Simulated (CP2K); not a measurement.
**SiN3H7O (SMILES N[Si](N)(N)O): GFN2-xTB**

Aim: the energy change on altering one bond length of SiN3H7O at GFN2-xTB, from 2 runs. 

The calculation is run with CP2K 2026.2.

3 further runs of the same task are left out: 1 that didn't finish, 2 set aside as unsound or not needed.

## (1) The structure to begin with

SiN3H7O: 12 atoms, total charge 0, spin state singlet. SMILES: `N[Si](N)(N)O`. The shape comes from a force field and isn't a relaxed structure. This is one conformer, not always the lowest.

Bond lengths: N1–Si2 1.569 Å, Si2–N3 1.641 Å, Si2–N4 1.661 Å, Si2–O5 1.597 Å, N1–H6 1.045 Å, N1–H7 1.046 Å, N3–H8 0.948 Å, N3–H9 1.069 Å, N4–H10 1.058 Å, N4–H11 1.009 Å, O5–H12 0.970 Å. Some angles: N1–Si2–N3 105.3°, N1–Si2–N4 107.6°, N1–Si2–O5 112.6°, N3–Si2–N4 107.1°, N3–Si2–O5 114.5°, N4–Si2–O5 109.3°, Si2–N1–H6 112.5°, Si2–N1–H7 110.1°, Si2–N3–H8 106.8°, Si2–N3–H9 106.7°.

## (2) Energy and gradient at GFN2-xTB

Contents of molecule.inp:

```
&FORCE_EVAL
  METHOD Quickstep
  &DFT
    &QS
      METHOD XTB
      EPS_DEFAULT 1.0E-10
      &XTB
        GFN_TYPE TBLITE
        &TBLITE
          METHOD GFN2
        &END
        CHECK_ATOMIC_CHARGES F
      &END
    &END
    &POISSON
      PERIODIC NONE
      POISSON_SOLVER ANALYTIC
    &END
    &SCF
      SCF_GUESS ATOMIC
      EPS_SCF 1.0E-07
      MAX_SCF 150
      ADDED_MOS 4
      &DIAGONALIZATION
        ALGORITHM STANDARD
      &END
      &MIXING
        METHOD DIRECT_P_MIXING
        ALPHA 0.4
      &END
      &SMEAR ON
        METHOD FERMI_DIRAC
        ELECTRONIC_TEMPERATURE [K] 300
      &END
    &END
    &PRINT
      &MOMENTS
        PERIODIC F
        REFERENCE COM
        MAX_MOMENT 1
      &END
      &MO ON
        ENERGIES T
        OCCUPATION_NUMBERS T
        NDIGITS 6
        &EACH
          QS_SCF 0
        &END
        ADD_LAST NUMERIC
      &END
      &HIRSHFELD OFF
      &END
    &END
  &END
  &SUBSYS
    &CELL
      ABC 13.8 13.3 13.7
      PERIODIC NONE
    &END
    &COORD
      SCALED T
      N    0.40676449   0.56831203   0.49459489
      Si   0.48533696   0.48553008   0.51424453
      N    0.42560507   0.38953008   0.55949270
      N    0.52935870   0.44960526   0.40690146
      O    0.57193841   0.52505639   0.58139051
      H    0.39044565   0.61019173   0.55702555
      H    0.43511957   0.62431955   0.44928832
      H    0.36272101   0.39129699   0.53174818
      H    0.41913406   0.40251504   0.63620073
      H    0.46577899   0.44677820   0.36379927
      H    0.54344565   0.37568045   0.41558029
      H    0.63727899   0.50622180   0.56267518
    &END
  &END
  &PRINT
    &FORCES ON
    &END
  &END
&END
&GLOBAL
  PROJECT molecule
  RUN_TYPE ENERGY_FORCE
  PRINT_LEVEL MEDIUM
&END
```

Launch:

```bash
OMP_NUM_THREADS=1 cp2k.psmp -i molecule.inp > molecule.out 2>&1
```

Log, cut to the lines that bear on the results:

```text
CP2K| version string:                                       CP2K version 2026.2
[...]
 GLOBAL| Method name                                                        CP2K
[...]
 GLOBAL| Run type                                                   ENERGY_FORCE
[...]
                             - Atoms:                                         12
[...]
                             - Spherical basis functions:                     32
[...]
 Number of electrons:                                                         32
[...]
  *** SCF run converged in    17 steps ***
[...]
  Fermi energy:                                                -0.08098391030249
[...]
 TB_DIPOLE| Moment [Debye]         -0.07492422       0.08500210      -0.10192418
 TB_DIPOLE| Derivative [a.u.]       0.00000000       0.00000000       0.00000000
[...]
 ENERGY| Total FORCE_EVAL ( QS ) energy [hartree]            -18.146785876719530
 FORCES| Atomic forces [hartree/bohr]
 FORCES|   Atom     x               y               z               |f|
 FORCES|      1 -9.85300465E-02  1.70365052E-01 -2.04450035E-02   1.97864648E-01
 FORCES|      2  1.15869566E-01 -4.69359197E-02  3.36330402E-02   1.29460103E-01
 FORCES|      3  1.75068962E-02 -4.72450139E-02  1.03338011E-01   1.14966635E-01
 FORCES|      4 -1.69534328E-02 -2.71616470E-02 -6.73511584E-02   7.45744761E-02
 FORCES|      5  3.92522215E-02  2.64866254E-03  1.51471176E-02   4.21567015E-02
 FORCES|      6 -4.43109410E-03 -1.28551931E-02 -1.84847161E-02   2.29472289E-02
 FORCES|      7 -1.67184150E-02 -1.29140783E-02  6.36737667E-03   2.20640501E-02
 FORCES|      8 -6.32531833E-02 -1.08067840E-02 -1.87121758E-02   6.68423317E-02
 FORCES|      9 -2.85784627E-03 -1.76430292E-02 -3.31704275E-02   3.76791856E-02
 FORCES|     10  3.09224336E-02  3.05013668E-03  2.31257246E-03   3.11584375E-02
 FORCES|     11  1.22133495E-02 -4.29833400E-03 -9.33407250E-03   1.59614063E-02
 FORCES|     12 -1.30204493E-02  3.79614817E-03  6.69943622E-03   1.51269722E-02
 FORCES| Sum    -6.24500451E-17 -7.32920669E-17 -1.19695920E-16
[...]
```

It took 0.31 s on 1 thread of Arm Neoverse V1, shared host.

## (3) The distorted shape, same level

Contents of mol.inp:

```
&GLOBAL
  PROJECT_NAME mol
  RUN_TYPE ENERGY_FORCE
  PRINT_LEVEL MEDIUM
&END GLOBAL

&FORCE_EVAL
  METHOD QS
  &DFT
    # Quickstep
    &QS
      METHOD XTB
      EPS_DEFAULT 1.0E-10
      &XTB
        GFN_TYPE TBLITE
        &TBLITE
          METHOD GFN2
        &END TBLITE
        CHECK_ATOMIC_CHARGES F
      &END XTB
    &END QS
    &POISSON
      PERIODIC NONE
      POISSON_SOLVER ANALYTIC
    &END POISSON
    # self-consistent field
    &SCF
      SCF_GUESS ATOMIC
      EPS_SCF 1.0E-07
      MAX_SCF 150
      ADDED_MOS 4
      &DIAGONALIZATION
        ALGORITHM STANDARD
      &END DIAGONALIZATION
      &MIXING
        METHOD DIRECT_P_MIXING
        ALPHA 0.4
      &END MIXING
      &SMEAR ON
        METHOD FERMI_DIRAC
        ELECTRONIC_TEMPERATURE [K] 300
      &END SMEAR
    &END SCF
    # extra output
    &PRINT
      &MOMENTS
        PERIODIC F
        REFERENCE COM
        MAX_MOMENT 1
      &END MOMENTS
      &MO ON
        ENERGIES T
        OCCUPATION_NUMBERS T
        NDIGITS 6
        &EACH
          QS_SCF 0
        &END EACH
        ADD_LAST NUMERIC
      &END MO
      &HIRSHFELD OFF
      &END HIRSHFELD
    &END PRINT
  &END DFT
  # structure
  &SUBSYS
    &CELL
      ABC 13.8 13.4 13.7
      PERIODIC NONE
    &END CELL
    &COORD
      SCALED T
      N    0.40676449   0.57147131   0.49459489
      Si   0.48533696   0.48930713   0.51424453
      N    0.42560507   0.39402354   0.55949270
      N    0.52935870   0.45365041   0.40690146
      O    0.57193841   0.52853847   0.58139051
      H    0.39044565   0.61303847   0.55702555
      H    0.43511957   0.62706086   0.44928832
      H    0.36272101   0.39577728   0.53174818
      H    0.41913406   0.40691160   0.63620073
      H    0.46577899   0.45084444   0.36379927
      H    0.54485449   0.37293914   0.41644825
      H    0.63727899   0.50984444   0.56267518
    &END COORD
  &END SUBSYS
  &PRINT
    &FORCES ON
    &END FORCES
  &END PRINT
&END FORCE_EVAL
```

Launch:

```bash
OMP_NUM_THREADS=1 cp2k.psmp -i mol.inp > mol.out 2>&1
```

Log, cut to the lines that bear on the results:

```text
CP2K| version string:                                       CP2K version 2026.2
[...]
 GLOBAL| Method name                                                        CP2K
[...]
 GLOBAL| Run type                                                   ENERGY_FORCE
[...]
                             - Atoms:                                         12
[...]
                             - Spherical basis functions:                     32
[...]
 Number of electrons:                                                         32
[...]
  *** SCF run converged in    17 steps ***
[...]
  Fermi energy:                                                -0.08348719703110
[...]
 TB_DIPOLE| Moment [Debye]         -0.06304160       0.07607563      -0.15297915
 TB_DIPOLE| Derivative [a.u.]       0.00000000       0.00000000       0.00000000
[...]
 ENERGY| Total FORCE_EVAL ( QS ) energy [hartree]            -18.141631584290348
 FORCES| Atomic forces [hartree/bohr]
 FORCES|   Atom     x               y               z               |f|
 FORCES|      1 -9.85740089E-02  1.70446954E-01 -2.05880113E-02   1.97971881E-01
 FORCES|      2  1.16754509E-01 -4.94102307E-02  3.33040709E-02   1.31080691E-01
 FORCES|      3  1.74443377E-02 -4.71186959E-02  1.03338919E-01   1.14906086E-01
 FORCES|      4 -4.13651144E-03 -7.87325972E-02 -6.25402181E-02   1.00634047E-01
 FORCES|      5  3.92886878E-02  2.86044602E-03  1.51854223E-02   4.22182447E-02
 FORCES|      6 -4.49074349E-03 -1.26918469E-02 -1.83733699E-02   2.27778506E-02
 FORCES|      7 -1.67327999E-02 -1.27819146E-02  6.32993005E-03   2.19870859E-02
 FORCES|      8 -6.32394607E-02 -1.08258715E-02 -1.86712946E-02   6.68210006E-02
 FORCES|      9 -2.88658338E-03 -1.76385741E-02 -3.31623369E-02   3.76721681E-02
 FORCES|     10  3.18513784E-02  8.54490148E-04  2.79300695E-03   3.19850176E-02
 FORCES|     11 -2.14559106E-03  5.13080168E-02 -1.42853515E-02   5.33027899E-02
 FORCES|     12 -1.31332142E-02  3.72982412E-03  6.66923298E-03   1.51944586E-02
 FORCES| Sum    -2.60208521E-17  2.61943245E-16  2.21177243E-16
[...]
```

It took 0.31 s on 1 thread of Arm Neoverse V1, shared host.

## (4) Summary of results

At GFN2-xTB:

| quantity | value |
| --- | --- |
| first shape: total energy | -18.14679 Eh |
| first shape: dipole moment (from atomic charges alone) | 0.15 D |
| first shape: HOMO energy | -10.33 eV |
| first shape: LUMO energy | -1.33 eV |
| first shape: HOMO–LUMO gap | 9.00 eV |
| first shape: largest force on an atom | 10.175 eV/Å |
| distorted shape: total energy | -18.14163 Eh |
| distorted shape: dipole moment (from atomic charges alone) | 0.18 D |
| distorted shape: HOMO energy | -10.32 eV |
| distorted shape: LUMO energy | -1.39 eV |
| distorted shape: HOMO–LUMO gap | 8.92 eV |
| distorted shape: largest force on an atom | 10.180 eV/Å |
| energy change with the N4–H11 bond stretched from 1.009 to 1.110 Å | 0.140 eV |

With the N4–H11 bond stretched from 1.009 to 1.110 Å the energy rises by 0.14 eV (3.2 kcal/mol). The first shape isn't relaxed at this level, so the change isn't measured from a minimum. The dipole (first shape) comes from point charges on the atoms alone, without atomic dipoles, so it is partial. The dipole (distorted shape) comes from point charges on the atoms alone, without atomic dipoles, so it is partial.
